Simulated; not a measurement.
**B2W: a W atom hops into a vacancy**

Aim: the barrier for W8 to jump 3.00 Å into the empty W site beside it, in a 1×2×2 supercell of B2W with one W atom removed. The band relaxes its own ends first.

Program: an electronic-structure code. Level of theory: DFT PBE, plane waves, PAW, scalar-relativistic, no spin polarisation. These are calculated values, not measurements.

### Step 1. The system as given

The cell holds 23 atoms (B16W7): a = 6.012 Å, b = 6.012 Å, c = 6.072 Å, α = 90.00°, β = 90.00°, γ = 120.00°.

The empty site lies at (1.55, -2.63, 3.00) Å, and W8 starts at (3.01, -0.01, 3.03) Å. All atoms were shaken by about 0.02 Å to break the symmetry.

The coordinates stand in the first input below.

### Step 2. The band

crystal.atoms is the first end and neb.final_atoms the second, which differs in W8 alone.

Input file input.yaml:

```yaml
crystal:
  lattice:
    - [6.01236523, 0.0, 0.0]
    - [-3.00618262, 5.20686756, 0.0]
    - [0.0, 0.0, 6.07209072]
  atoms:
    - { symbol: W, position: [0.00504959, 0.0013253, 0.00040334] }
    - { symbol: W, position: [0.49550343, 0.00314729, 0.00532314] }
    - { symbol: B, position: [0.16727833, 0.32996492, 0.25028481] }
    - { symbol: B, position: [0.66014115, 0.32857185, 0.25312624] }
    - { symbol: B, position: [0.33630725, 0.16723361, 0.24686219] }
    - { symbol: B, position: [0.83650928, 0.16938648, 0.24714506] }
    - { symbol: W, position: [0.00381759, -0.00283844, 0.4994372] }
    - { symbol: W, position: [0.49946951, -0.00155056, 0.49867952] }
    - { symbol: B, position: [0.16869168, 0.33633462, 0.74835258] }
    - { symbol: B, position: [0.66959758, 0.33214334, 0.74444012] }
    - { symbol: B, position: [0.33000159, 0.16816284, 0.74603663] }
    - { symbol: B, position: [0.82988638, 0.16972901, 0.75137191] }
    - { symbol: W, position: [-0.0025626, 0.49814141, -0.00182867] }
    - { symbol: W, position: [0.50286754, 0.5036791, 0.00523031] }
    - { symbol: B, position: [0.16739949, 0.83495194, 0.25224194] }
    - { symbol: B, position: [0.66725065, 0.83462103, 0.24825809] }
    - { symbol: B, position: [0.33184239, 0.66256196, 0.25141937] }
    - { symbol: B, position: [0.82991663, 0.66171698, 0.24792535] }
    - { symbol: W, position: [0.50153635, 0.50073133, 0.50508382] }
    - { symbol: B, position: [0.17107155, 0.83349804, 0.74672032] }
    - { symbol: B, position: [0.67038162, 0.83514315, 0.75187822] }
    - { symbol: B, position: [0.34185597, 0.66919337, 0.75491614] }
    - { symbol: B, position: [0.83230704, 0.66197529, 0.75152802] }
kpoints:
  mp_grid: { grid: [3, 3, 2] }
magnetization:
  spin_polarized: false
scf:
  occupations: { method: fermi_dirac, width: 0.05 }
hamiltonian:
  pseudopotentials: { kind: paw }
  xc: pbe
basis:
  ecutwfc: 420
neb:
  images: 3
  relax_end_points: true
  climbing: true
  f_tol: 0.05
  max_iterations: 40
  order_check: false
  final_atoms:
    - { symbol: W, position: [0.00504959, 0.0013253, 0.00040334] }
    - { symbol: W, position: [0.49550343, 0.00314729, 0.00532314] }
    - { symbol: B, position: [0.16727833, 0.32996492, 0.25028481] }
    - { symbol: B, position: [0.66014115, 0.32857185, 0.25312624] }
    - { symbol: B, position: [0.33630725, 0.16723361, 0.24686219] }
    - { symbol: B, position: [0.83650928, 0.16938648, 0.24714506] }
    - { symbol: W, position: [0.00381759, -0.00283844, 0.4994372] }
    - { symbol: W, position: [0.00509049, -0.50592812, 0.49432901] }
    - { symbol: B, position: [0.16869168, 0.33633462, 0.74835258] }
    - { symbol: B, position: [0.66959758, 0.33214334, 0.74444012] }
    - { symbol: B, position: [0.33000159, 0.16816284, 0.74603663] }
    - { symbol: B, position: [0.82988638, 0.16972901, 0.75137191] }
    - { symbol: W, position: [-0.0025626, 0.49814141, -0.00182867] }
    - { symbol: W, position: [0.50286754, 0.5036791, 0.00523031] }
    - { symbol: B, position: [0.16739949, 0.83495194, 0.25224194] }
    - { symbol: B, position: [0.66725065, 0.83462103, 0.24825809] }
    - { symbol: B, position: [0.33184239, 0.66256196, 0.25141937] }
    - { symbol: B, position: [0.82991663, 0.66171698, 0.24792535] }
    - { symbol: W, position: [0.50153635, 0.50073133, 0.50508382] }
    - { symbol: B, position: [0.17107155, 0.83349804, 0.74672032] }
    - { symbol: B, position: [0.67038162, 0.83514315, 0.75187822] }
    - { symbol: B, position: [0.34185597, 0.66919337, 0.75491614] }
    - { symbol: B, position: [0.83230704, 0.66197529, 0.75152802] }
```

Started as:

```sh
> dft run input.yaml --threads 4 --pin off --max-ram 8192MiB --backend cpu --events-out ev --progress --plain --runs-dir out
```

Log (excerpt; [...] marks lines left out):

```text
Warning: neb: disabling space-group detection — the band's intermediate images generally break the endpoint symmetry, so no spatial operation reduces the k-mesh or symmetrises the density, except that a semilocal band can use its path's symmetry ahead of convergence; time reversal is [...]
Warning: RAYON_NUM_THREADS=4 ignored (pool sized by the plan → 4); use --threads N
[...]
Pseudopotentials: kind: paw
Pseudopotential: W, paw, valence charge 14, recommended cutoff 420 eV (normal), W.paw
Pseudopotential: B, paw, valence charge 3, recommended cutoff 420 eV (normal), B.paw
Functional definition: PBE
[...]
parallel-image band execution: 3 concurrent image workers
NEB image 0
Crystal: 23 atoms, lattice volume = 190.090 Å³
Basis set: ecut = 420 eV, 3735 PW (Γ), exchange–correlation on 90×90×90 points (8 copies of the dense FFT grid, shifted against one another)
Bands: 96, of which v1, the nominal top of the filled ones, is band 73 counted from 1 (72 counted from 0)
Symmetry: 1 space group operations
k-points: 10 of 18 (time reversal used)
[...]
SCF iter   1: F=—  HF=-75189.665436 eV  |F-HF|=—  |Δ(HF+E_count)|=         —  Δρ=1.17e-2  dr2=8.36e-1  ethr=1.77e-3  ⟨swp⟩=6.8  Hψ=4278  notcnv=0  defer=51
[...]
SCF iter   7: F=-75189.575698 eV  HF=-75189.575698 eV  |F-HF|=2.98e-8  |Δ(HF+E_count)|=   7.40e-8  Δρ=3.52e-6  dr2=7.16e-8  ethr=6.85e-11  ⟨swp⟩=5.2  Hψ=3434  notcnv=0
[...]
NSCF: frozen V_eff on 10 k-points
NEB image 4
[...]
NSCF: frozen V_eff on 10 k-points
[...]
    - { symbol: B, position: [0.16264479581591956, 0.3410944635685426, 0.2625036857425132] }
    - { symbol: B, position: [0.6713916023702515, 0.3292507966444666, 0.28201341081089903] }
    - { symbol: B, position: [0.338959091818141, 0.1580664131579783, 0.2626802150764294] }
    - { symbol: B, position: [0.8300347677729591, 0.17060956441117844, 0.281953673125269] }
    - { symbol: W, position: [-0.004078591654378334, 0.004726993106676593, 0.4999134384599293] }
    - { symbol: W, position: [0.2500623096304422, -0.2493518295333343, 0.4996957954493431] }
    - { symbol: B, position: [0.16284224022219054, 0.34054186629854516, 0.7383382579229479] }
    - { symbol: B, position: [0.6713960199021167, 0.3292453424788914, 0.7180341118212265] }
    - { symbol: B, position: [0.3387476664151281, 0.15856126000967613, 0.7381533849384962] }
    - { symbol: B, position: [0.8300295404332184, 0.1706135036338593, 0.7181163597272225] }
    - { symbol: W, position: [-0.029428687091113126, 0.46908929624726964, 0.00013438870917586635] }
    - { symbol: W, position: [0.5143505372376522, 0.4862223714455565, 0.0002921266877551832] }
    - { symbol: B, position: [0.16214603983618736, 0.8384732139105925, 0.1969481359185447] }
    - { symbol: B, position: [0.6595430537316223, 0.8379966910135144, 0.2624982430978736] }
    - { symbol: B, position: [0.3396981224915444, 0.6609219056744984, 0.1980331164484937] }
    - { symbol: B, position: [0.8425700609808404, 0.6616812901322594, 0.2626785581249776] }
    - { symbol: W, position: [0.5051153222237796, 0.49554208395499494, 0.49989860725875235] }
    - { symbol: B, position: [0.16213234888673178, 0.8384859405971318, 0.8024799579191372] }
    - { symbol: B, position: [0.6600941863827157, 0.8377951249585134, 0.7383451537427772] }
    - { symbol: B, position: [0.33973921015573694, 0.6608797209027211, 0.8013666856838438] }
    - { symbol: B, position: [0.8420746344300373, 0.6618886563946055, 0.7381526423600696] }
```

It took 4.1 min on 4 threads of Arm Neoverse V2, shared host; peak memory 1.2 GiB.

### Step 3. Images and barrier

Images 0 and 4 are the ends. Energies count from image 0; the path length is the program's own measure over all atoms.

```tsv
image	path (Å)	energy (eV)	W8 x y z (Å)	band force (eV/Å)
0	0.000	0.0000	2.99 0.01 2.95	-
1	0.926	2.8615	2.70 -0.53 3.04	0.030
2*	1.853	6.8559	2.25 -1.30 3.03	0.046
3	2.780	2.8552	1.81 -2.07 3.04	0.031
4	3.708	0.0000	1.49 -2.59 2.95	-
```

The star marks the climbing image.

image, energy (eV) and a bar:
```
        0      0.000 
        1      2.862 #############
        2      6.856 ##############################
        3      2.855 ############
        4      0.000
```

The top of the band by iteration:

```tsv
iteration	highest image above image 0 (eV)	largest band force (eV/Å)
1	16.4649	15.487
2	9.6845	6.370
3	7.4120	2.308
4	6.9500	1.008
5	6.8759	0.349
6	6.8627	0.142
7	6.8567	0.064
8	6.8559	0.046
```

The band as a trajectory file:

```xyz
23
Lattice="6.012 0.000 0.000 -3.006 5.207 0.000 0.000 0.000 6.072" Properties=species:S:1:pos:R:3 pbc="T T T" image=0 dE=0.0000
W     0.044   -0.015   -0.081
W     2.998    0.007    0.097
B    -0.012    1.745    1.571
B     3.032    1.780    1.584
B     1.476    0.886    1.531
B     4.537    0.904    1.561
W     0.003   -0.014    3.114
W     2.994    0.009    2.954
B    -0.057    1.771    4.519
B     3.058    1.724    4.483
B     1.543    0.847    4.536
B     4.494    0.890    4.514
W    -1.568    2.643    0.005
W     1.540    2.576   -0.081
B    -1.527    4.297    1.584
B     1.524    4.329    1.499
B    -0.015    3.432    1.561
B     3.016    3.468    1.606
W     1.518    2.611    3.114
B    -1.465    4.304    4.482
B     1.479    4.355    4.571
B    -0.025    3.476    4.514
B     3.081    3.430    4.477
23
Lattice="6.012 0.000 0.000 -3.006 5.207 0.000 0.000 0.000 6.072" Properties=species:S:1:pos:R:3 pbc="T T T" image=1 dE=2.8615
W    -0.080    0.089    0.002
W     3.095    0.139    0.001
B    -0.034    1.753    1.573
B     3.033    1.712    1.708
B     1.526    0.846    1.545
B     4.482    0.875    1.708
W     0.006   -0.010    3.036
W     2.700   -0.534    3.036
B    -0.032    1.752    4.503
B     3.033    1.712    4.365
B     1.525    0.847    4.530
B     4.482    0.875    4.365
W    -1.570    2.475    0.001
W     1.629    2.575    0.001
B    -1.524    4.317    1.316
B     1.482    4.344    1.546
B     0.001    3.436    1.319
B     3.048    3.446    1.573
W     1.497    2.601    3.037
B    -1.525    4.317    4.756
B     1.483    4.344    4.530
B     0.001    3.436    4.752
B     3.046    3.447    4.503
23
Lattice="6.012 0.000 0.000 -3.006 5.207 0.000 0.000 0.000 6.072" Properties=species:S:1:pos:R:3 pbc="T T T" image=2 dE=6.8559
W    -0.116    0.069    0.002
W     3.105    0.156    0.001
B    -0.048    1.776    1.594
B     3.047    1.714    1.712
B     1.563    0.823    1.595
B     4.478    0.888    1.712
W    -0.039    0.025    3.036
W     2.253   -1.298    3.034
B    -0.045    1.773    4.483
B     3.047    1.714    4.360
B     1.560    0.826    4.482
B     4.478    0.888    4.360
W    -1.587    2.442    0.001
W     1.631    2.532    0.002
B    -1.546    4.366    1.196
B     1.446    4.363    1.594
B     0.056    3.441    1.202
B     3.077    3.445    1.595
W     1.547    2.580    3.035
B    -1.546    4.366    4.873
B     1.450    4.362    4.483
B     0.056    3.441    4.866
B     3.073    3.446    4.482
23
Lattice="6.012 0.000 0.000 -3.006 5.207 0.000 0.000 0.000 6.072" Properties=species:S:1:pos:R:3 pbc="T T T" image=3 dE=2.8552
W    -0.114    0.027    0.002
W     3.087    0.125    0.000
B    -0.012    1.755    1.545
B     3.043    1.727    1.707
B     1.548    0.847    1.573
B     4.492    0.890    1.708
W     0.014    0.003    3.035
W     1.815   -2.069    3.036
B    -0.011    1.754    4.529
B     3.043    1.727    4.365
B     1.547    0.848    4.502
B     4.492    0.890    4.365
W    -1.576    2.460    0.000
W     1.594    2.511    0.001
B    -1.492    4.371    1.315
B     1.474    4.362    1.572
B     0.033    3.491    1.319
B     3.039    3.465    1.545
W     1.505    2.613    3.036
B    -1.492    4.371    4.755
B     1.476    4.362    4.503
B     0.034    3.491    4.751
B     3.038    3.465    4.530
23
Lattice="6.012 0.000 0.000 -3.006 5.207 0.000 0.000 0.000 6.072" Properties=species:S:1:pos:R:3 pbc="T T T" image=4 dE=0.0000
W     0.040   -0.029   -0.082
W     2.941    0.036    0.004
B     0.023    1.724    1.497
B     2.984    1.693    1.582
B     1.515    0.864    1.605
B     4.496    0.828    1.559
W     0.018    0.006    3.112
W     1.493   -2.595    2.953
B    -0.022    1.750    4.570
B     3.046    1.699    4.482
B     1.580    0.826    4.477
B     4.486    0.872    4.514
W    -1.507    2.611    0.096
W     1.550    2.589   -0.082
B    -1.475    4.383    1.583
B     1.493    4.347    1.570
B     0.030    3.506    1.561
B     2.981    3.488    1.529
W     1.506    2.588    3.113
B    -1.449    4.326    4.480
B     1.448    4.373    4.517
B    -0.013    3.493    4.512
B     3.048    3.449    4.535
```

### Step 4. Summary of results

| quantity | value |
| --- | --- |
| relaxation of the ends | 0.821 eV lower, moves up to 0.13 Å; 0.814 eV lower, moves up to 0.12 Å |
| barrier forwards | 6.86 eV |
| barrier backwards | 6.86 eV |
| second end relative to first | 0.000 eV |
| highest image | 2 of 0 to 4, climbing |
| band iterations | 8 |

**Reading.** Along this path the system climbs 6.86 eV from the first end (265 kT at 300 K); with a typical attempt rate of 10^13 per second that is roughly 10^-102 events a second. Both ends agree in energy to 1 meV; they were built as equivalent. The input switches the test of curvatures off, so the top was not shown to be a first-order saddle. In 23 atoms the vacancy feels its images, and neither cell size nor mesh was tested. The k-mesh is coarse for this cell.
